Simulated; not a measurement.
# CaW2: from a guess to a relaxed structure, part 3 of 3

Where does this trial cell of CaW2 go when cell and atoms are let free?

DFT PBE, scalar-relativistic, plane waves, PAW. The steps go on from the part before.

**4. Full relaxation**

The end of the coarse run is made exact in the group found at a tolerance of 0.06 Å and reduced to its primitive cell.

input.yaml reads:

```yaml
crystal:
  lattice:
    - [4.9666863725, 0.0, 0.0]
    - [-2.4833431863, 4.3012765712, 0.0]
    - [0.0, 0.0, 2.6941059683]
  atoms:
    - { symbol: Ca, position: [0.0, 0.0, 0.0] }
    - { symbol: W, position: [0.3333333333, 0.6666666667, 0.5] }
    - { symbol: W, position: [0.6666666667, 0.3333333333, 0.5] }
basis:
  ecutwfc: 420
kpoints:
  mp_grid: { grid: [12, 12, 18] }
hamiltonian:
  xc: pbe
scf:
  occupations: { method: gaussian, width: 0.1 }
output:
  forces: true
  stress: true
  eigenvalues: true
relax:
  adjacent_minimum: "off"
  f_tol: 0.01
  max_steps: 80
  cell: { stress_tol: 0.05 }
```

Run with:

```bash
$ dft run input.yaml --threads 1 --pin off --max-ram 2048MiB --backend cpu --events-out ev --progress --plain --runs-dir out
```

What it wrote (excerpt; [...] marks lines left out):

```text
Warning: RAYON_NUM_THREADS=1 ignored (pool sized by the plan → 1); use --threads N
[...]
Pseudopotentials: kind: paw
Pseudopotential: Ca, paw, valence charge 10, recommended cutoff 420 eV (normal), Ca.paw
Pseudopotential: W, paw, valence charge 14, recommended cutoff 420 eV (normal), W.paw
Functional definition: PBE
[...]
Crystal: 3 atoms, lattice volume = 57.554 Å³
[...]
  F+E_penalty+E_count = -22583.37256724 eV   max|allowed force component| = 2.776e-17 eV/Å   (the final SCF, on the basis selected at the relaxed cell)
  cell:  # Å, volume = 57.6862 Å³
    - [4.964658918635766, 2.885577162920467e-11, 0.0]
    - [-2.482329459342872, 4.299520744649126, 0.0]
    - [0.0, 0.0, 2.7024781502519444]
  atoms:
    - { symbol: Ca, position: [8.237433439685037e-35, 3.980068939964921e-35, 0.0] }
    - { symbol: W, position: [0.33333333333333326, 0.6666666666666666, 0.5] }
    - { symbol: W, position: [0.6666666666666665, 0.33333333333333326, 0.5] }
```

It took 55 s on 1 thread of Arm Neoverse V2, shared host; peak memory 0.49 GiB.

The steps of the relaxation:

```
step  energy from step 1 (eV/cell)  largest force component (eV/Å)  pressure (GPa)  volume (Å³)
   1                        0.0000                          0.0000            0.29        57.55
   2                        0.0001                          0.0000           -0.46        57.87
   3                       -0.0003                          0.0000           -0.04        57.70
   4                       -0.0003                          0.0000            0.00        57.69
   5                       -0.0003                          0.0000            0.00        57.69
```

Step 1 is the start. Step 5 repeats the geometry before it on a plane-wave basis chosen anew for that cell, so its energy need not be comparable with the rows above.

|  | before | after | change |
| --- | --- | --- | --- |
| a (Å) | 4.967 | 4.965 | 0.0 % |
| b (Å) | 4.967 | 4.965 | 0.0 % |
| c (Å) | 2.694 | 2.702 | +0.3 % |
| volume (Å³/atom) | 19.18 | 19.23 | +0.2 % |
| shortest distance (Å) | 2.694 | 2.702 | +0.3 % |
| space group (0.01 Å) | P6/mmm | P6/mmm | same |

The run keeps the 24 symmetry operations of the start, so it could not have lowered the symmetry.

**5. What came out**

What follows sums up all 3 parts. Changes of volume or cell count from the first structure of part 1.

| quantity | value |
| --- | --- |
| symmetry at the end (tolerance 0.05 Å) | space group P6/mmm (No. 191) |
| conventional cell | a = 4.965 Å, b = 4.965 Å, c = 2.702 Å, α = 90.00°, β = 90.00°, γ = 120.00° |
| volume | 19.23 Å³/atom |
| energy over the elements | +1.05 eV/atom |
| gap on the mesh | none (metal) |

**Reading.** The space group P6/mmm (No. 191) is kept, and the volume per atom shrinks by 22.1 % from the first guess. The formation energy is positive, so the separate elements lie lower. No finished test with a distortion of lower symmetry is shown, so the end may be a saddle point. The runs treat W without spin-orbit coupling.
